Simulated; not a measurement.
# WF2: a scan of the volume, part 2 of 2

Aim, for WF2: follow the energy without spin against volume.

DFT PBE, scalar-relativistic, plane waves, PAW.

## Step 6: V/V0 = 1, start: no spin polarisation

Contents of input.yaml:

```yaml
crystal:
  lattice:
    - [5.8785241806, 0.0, 0.0]
    - [0.0, 5.8785241806, 0.0]
    - [0.0, 0.0, 2.4769626336]
  atoms:
    - { symbol: W, position: [0.0, 0.0, 0.0] }
    - { symbol: W, position: [0.5, 0.5, 0.5] }
    - { symbol: F, position: [0.2463486688, 0.2463486688, 0.0] }
    - { symbol: F, position: [0.7536513312, 0.7536513312, 0.0] }
    - { symbol: F, position: [0.7463486688, 0.2536513312, 0.5] }
    - { symbol: F, position: [0.2536513312, 0.7463486688, 0.5] }
basis:
  ecutwfc: 420
kpoints:
  mp_grid: { grid: [6, 6, 14] }
hamiltonian:
  xc: pbe
scf:
  occupations: { method: gaussian, width: 0.1 }
  lower_state_search: "off"
output:
  forces: true
  stress: true
  eigenvalues: true
  write_density: true
  write_potential: true
  elf: true
  volumetric_format: npy
```

Started as:

```console
dft run input.yaml --threads 1 --pin off --max-ram 2560MiB --backend cpu --events-out ev --progress --plain --runs-dir out
```

What it wrote:

```text
[... 32 lines left out ...]
SCF 1 converged in 7 iterations: F = -23997.316871 eV  dr2 = 1.37e-8
SCF converged after 7 iterations
Free energy (F): -23997.316871 eV
Harris-Foulkes:  -23997.316871 eV  (|F-HF|=3.91e-9)
Internal energy: -23997.293843 eV  (E = F + TS)
E sigma→0 (E₀):  -23997.305357 eV
Entropy (-TS):   -0.023028 eV (-3.838 meV/atom)
Fermi energy:    10.640535 eV
--- Per-component energies (eV) ---
  E_band       = -570.881459
  E_kinetic    = 1724.983027
  E_local      = -4718.633551  (includes V_loc(G=0)·N_el)
  E_nonlocal   = 301.909674
  E_hartree    = 1757.596804
  E_xc         = -846.598562
  E_vxc        = -878.187684  (∫ρ·V_xc dr)
  E_paw        = -17928.540546  (= ΣΔE_a)
  E_vpaw       = -516.156168  (= ΣTr[D̂ρ^β])
  E_aug_tail   = 0.008192  (compensation charges beyond the density's cutoff)
  E_ewald      = -4288.018882
  E_smearing   = -0.023028  (= −TS)
  E_closure    = 0.000000  (closes the sum)
  Σ components = -23997.316871   (vs F -23997.316871, Δ=0.00e0)
--- Forces (eV/Å), atoms counted from 1 ---
  atom   1  W      0.00000000    -0.00000000     0.00000000
  atom   2  W      0.00000000     0.00000000     0.00000000
  atom   3  F     -0.00015853    -0.00015853     0.00000000
  atom   4  F      0.00015853     0.00015853     0.00000000
  atom   5  F     -0.00015853     0.00015853     0.00000000
  atom   6  F      0.00015853    -0.00015853     0.00000000
  max |Σ_I F_I| component: 1.73e-18 eV/Å
--- Stress (GPa, compression-positive) ---
        0.000279       0.000000       0.000000
        0.000000       0.000279       0.000000
        0.000000       0.000000       0.008648
  P = ⅓ Tr σ = 0.0031 GPa (0.031 kbar)
--- Band table (eV; the first three rows and the last of 80) ---
  k-point 0: bands = ["-64.4761", "-64.4758", "-28.9986", "-28.9986", "-28.9561", "-28.9561", "-27.3863", "-27.3847", "-15.3863", "-15.1454", "-14.8945", "-14.8945", "0.6468", "1.3789", "2.2905", "2.7201", "2.7201", "4.0713", "4.0713", "4.5153", "5.2103", "5.2103", "5.3478", "5.4331", "5.4854", "5.5562", "9.2994", "10.4039", "10.8297", "11.0944", "13.5053", "13.5053", "14.1285", "14.1285"]
  k-point 1: bands = ["-64.4669", "-64.4666", "-28.9857", "-28.9857", "-28.9444", "-28.9444", "-27.4990", "-27.4977", "-15.3547", "-15.1204", "-14.8729", "-14.8729", "0.7308", "1.4289", "2.3480", "2.7208", "2.7208", "4.0866", "4.0866", "4.5231", "5.0381", "5.0381", "5.1024", "5.2402", "5.8497", "5.9829", "9.3636", "10.5757", "10.9016", "11.1117", "12.8693", "12.8693", "13.6557", "13.6557"]
  k-point 2: bands = ["-64.4409", "-64.4406", "-28.9496", "-28.9496", "-28.9116", "-28.9116", "-27.8074", "-27.8065", "-15.2653", "-15.0498", "-14.8116", "-14.8116", "0.9516", "1.5593", "2.5149", "2.7174", "2.7174", "4.1287", "4.1287", "4.5405", "4.5744", "4.5744", "4.6061", "4.7126", "6.9536", "7.0675", "9.5496", "11.0122", "11.0812", "11.1591", "11.6855", "11.6855", "12.6604", "12.6604"]
  k-point 79: bands = ["-64.2868", "-64.2868", "-29.4315", "-29.4315", "-28.7247", "-28.7247", "-28.7223", "-28.7223", "-14.6594", "-14.6594", "-14.4349", "-14.4349", "1.9958", "1.9958", "2.0358", "2.0358", "2.5035", "2.5035", "2.5697", "2.5697", "4.2173", "4.2173", "4.4801", "4.4801", "8.2626", "8.2626", "9.2474", "9.2474", "11.0870", "11.0870", "11.9571", "11.9571", "15.1623", "15.1623"]
```

It took 33 s on 1 thread of AMD EPYC (Zen 3), shared host; peak memory 0.46 GiB.

Density in a lattice plane of the grid's cell (edges 5.88 and 5.88 Å, at 0.000 of the third edge), which holds W and F.

Ten even steps from ' ' (0.01 e/Å³) to '@' (12.66 e/Å³):
```
------..                                  ..::--
--::..                                      ..::
..                                ..::..        
                                ..++##++::      
                                ::##@@##--      
                                ..==**==..      
                                  ......        
                                                
                                                
                                                
                                                
                                                
          ......                                
        ..==**==..                              
        --##@@##::                              
        ::++##++..                              
..        ..::..                                
--::..                                      ..::
----::..                                  ..----
::----..                                  ..----
```
Columns run along the first of these edges and rows up along the second, over one cell in 24 and 20 even steps from the bottom left corner. Atoms in the plane (fractional): W at (0.00, 0.00), F at (0.25, 0.25), F at (0.75, 0.75).

ELF in the same plane.

Ten even steps from '0' (0.00) to '9' (0.82):
```
468621000000000122212576
986200000000001467651158
642000000000003799997324
110000000000014899889731
100000000001113898679851
000000000012212699899851
000000000134432268999741
000000002345543213565410
000000024554444321111100
000000124544344542100000
000111112344445542000000
001456531234554320000000
014799986223443100000000
015899899621221000000000
115897689831110000000000
113798899841000000000001
642379999730000000000024
985115676410000000000268
467521222100000000012686
028841100000000000114882
```
Columns run along the first of these edges and rows up along the second, over one cell in 24 and 20 even steps from the bottom left corner. Atoms in the plane (fractional): W at (0.00, 0.00), F at (0.25, 0.25), F at (0.75, 0.75).

Both are smooth fields of the valence electrons: close to the nuclei they are not physical.

The highest ELF values outside the cores: 0.83 beside F, off the lines to its neighbours, 0.6 Å from F; 0.82 in the shell around F, 0.6 Å from F.

This run gives -3999.5509 eV/atom at zero smearing, pressure 0.00 GPa and no gap on the mesh.

## Step 7: V/V0 = 1.04, start: no spin polarisation

input.yaml: that of step 6 with these lines changed.

```diff
@@ -2,5 +2,5 @@
   lattice:
-    - [5.8785241806, 0.0, 0.0]
-    - [0.0, 5.8785241806, 0.0]
-    - [0.0, 0.0, 2.4769626336]
+    - [5.9558820542, 0.0, 0.0]
+    - [0.0, 5.9558820542, 0.0]
+    - [0.0, 0.0, 2.5095579852]
   atoms:
@@ -25,5 +25 @@
   eigenvalues: true
-  write_density: true
-  write_potential: true
-  elf: true
-  volumetric_format: npy
```

Started as:

```console
dft run input.yaml --threads 1 --pin off --max-ram 2560MiB --backend cpu --events-out ev --progress --plain --runs-dir out
```

What it wrote, cut to the lines that bear on the results:

```text
[...]
SCF converged after 7 iterations
Free energy (F): -23997.263505 eV
[...]
E sigma→0 (E₀):  -23997.249823 eV
Entropy (-TS):   -0.027362 eV (-4.560 meV/atom)
Fermi energy:    9.939775 eV
[...]
--- Forces (eV/Å), atoms counted from 1 ---
  atom   1  W      0.00000000    -0.00000000     0.00000000
  atom   2  W      0.00000000     0.00000000     0.00000000
  atom   3  F     -0.16933278    -0.16933278     0.00000000
  atom   4  F      0.16933278     0.16933278     0.00000000
  atom   5  F     -0.16933278     0.16933278     0.00000000
  atom   6  F      0.16933278    -0.16933278     0.00000000
[...]
--- Stress (GPa, compression-positive) ---
       -4.981434       0.000000       0.000000
        0.000000      -4.981434       0.000000
        0.000000       0.000000      -4.477134
  P = ⅓ Tr σ = -4.8133 GPa (-48.133 kbar)
--- Band table (eV; the first three rows and the last of 80) ---
[...]
```

Run time: 26 s. Hardware: 1 thread of AMD EPYC (Zen 3), shared host; peak memory 0.47 GiB.

This run gives -3999.5416 eV/atom at zero smearing, pressure -4.81 GPa, largest force 0.239 eV/Å and no gap on the mesh.

## Step 8: V/V0 = 1.1, start: no spin polarisation

input.yaml: that of step 7 with these lines changed.

```diff
@@ -2,5 +2,5 @@
   lattice:
-    - [5.9558820542, 0.0, 0.0]
-    - [0.0, 5.9558820542, 0.0]
-    - [0.0, 0.0, 2.5095579852]
+    - [6.0682836199, 0.0, 0.0]
+    - [0.0, 6.0682836199, 0.0]
+    - [0.0, 0.0, 2.5569192734]
   atoms:
```

Started as:

```console
dft run input.yaml --threads 1 --pin off --max-ram 2560MiB --backend cpu --events-out ev --progress --plain --runs-dir out
```

What it wrote, cut to the lines that bear on the results:

```text
[...]
SCF converged after 7 iterations
Free energy (F): -23997.017870 eV
[...]
E sigma→0 (E₀):  -23997.000262 eV
Entropy (-TS):   -0.035217 eV (-5.869 meV/atom)
Fermi energy:    8.973132 eV
[...]
--- Forces (eV/Å), atoms counted from 1 ---
  atom   1  W      0.00000000    -0.00000000    -0.00000000
  atom   2  W     -0.00000000    -0.00000000    -0.00000000
  atom   3  F     -0.38188003    -0.38188003     0.00000000
  atom   4  F      0.38188003     0.38188003    -0.00000000
  atom   5  F     -0.38188003     0.38188003    -0.00000000
  atom   6  F      0.38188003    -0.38188003     0.00000000
[...]
--- Stress (GPa, compression-positive) ---
      -10.663543       0.000000      -0.000000
        0.000000     -10.663543       0.000000
       -0.000000       0.000000      -9.276486
  P = ⅓ Tr σ = -10.2012 GPa (-102.012 kbar)
--- Band table (eV; the first three rows and the last of 80) ---
[...]
```

Wall time 47 s (1 thread of AMD EPYC (Zen 3), shared host); peak memory 0.49 GiB.

Read-out: -3999.5000 eV/atom at zero smearing, pressure -10.20 GPa, largest force 0.540 eV/Å and no gap on the mesh.

## Step 9: V/V0 = 1.18, start: no spin polarisation

input.yaml: that of step 8 with these lines changed.

```diff
@@ -2,5 +2,5 @@
   lattice:
-    - [6.0682836199, 0.0, 0.0]
-    - [0.0, 6.0682836199, 0.0]
-    - [0.0, 0.0, 2.5569192734]
+    - [6.2119646844, 0.0, 0.0]
+    - [0.0, 6.2119646844, 0.0]
+    - [0.0, 0.0, 2.6174604257]
   atoms:
```

Started as:

```console
dft run input.yaml --threads 1 --pin off --max-ram 2560MiB --backend cpu --events-out ev --progress --plain --runs-dir out
```

What it wrote, cut to the lines that bear on the results:

```text
[...]
SCF converged after 8 iterations
Free energy (F): -23996.471173 eV
[...]
E sigma→0 (E₀):  -23996.449250 eV
Entropy (-TS):   -0.043846 eV (-7.308 meV/atom)
Fermi energy:    7.821314 eV
[...]
--- Forces (eV/Å), atoms counted from 1 ---
  atom   1  W      0.00000000    -0.00000000     0.00000000
  atom   2  W      0.00000000     0.00000000     0.00000000
  atom   3  F     -0.60393477    -0.60393477     0.00000000
  atom   4  F      0.60393477     0.60393477     0.00000000
  atom   5  F     -0.60393477     0.60393477     0.00000000
  atom   6  F      0.60393477    -0.60393477     0.00000000
[...]
--- Stress (GPa, compression-positive) ---
      -15.756966       0.000000       0.000000
        0.000000     -15.756966       0.000000
        0.000000       0.000000     -13.548860
  P = ⅓ Tr σ = -15.0209 GPa (-150.209 kbar)
--- Band table (eV; the first three rows and the last of 80) ---
[...]
```

Run time: 32 s. Hardware: 1 thread of AMD EPYC (Zen 3), shared host; peak memory 0.5 GiB.

This run gives -3999.4082 eV/atom at zero smearing, pressure -15.02 GPa, largest force 0.854 eV/Å and no gap on the mesh.

## Step 10: Summary: the volume

The cell is scaled evenly at fixed fractional positions; V0 is the volume of the base cell. Start: no spin polarisation.

| V/V0 | energy above the lowest (meV/atom) | pressure (GPa) |
| --- | --- | --- |
| 0.80 | 369 | 51.2 |
| 0.86 | 157 | 29.2 |
| 0.92 | 45.0 | 13.8 |
| 0.96 | 10.2 | 6.1 |
| 1.00 | 0.00 | 0.0 |
| 1.04 | 9.26 | -4.8 |
| 1.10 | 50.8 | -10.2 |
| 1.18 | 143 | -15.0 |

## Step 11: What came out

What follows sums up all 2 parts.

| quantity | value |
| --- | --- |
| lowest point, start “no spin polarisation” | V/V0 = 1.00 |

In words: For the start “no spin polarisation” the lowest point lies at V/V0 = 1.00. The pressure passes through zero near V/V0 = 1.000, about 14.27 Å³/atom. Spin-orbit coupling is left out for W. The final runs have no spin polarisation, so a magnetic state may lie lower.
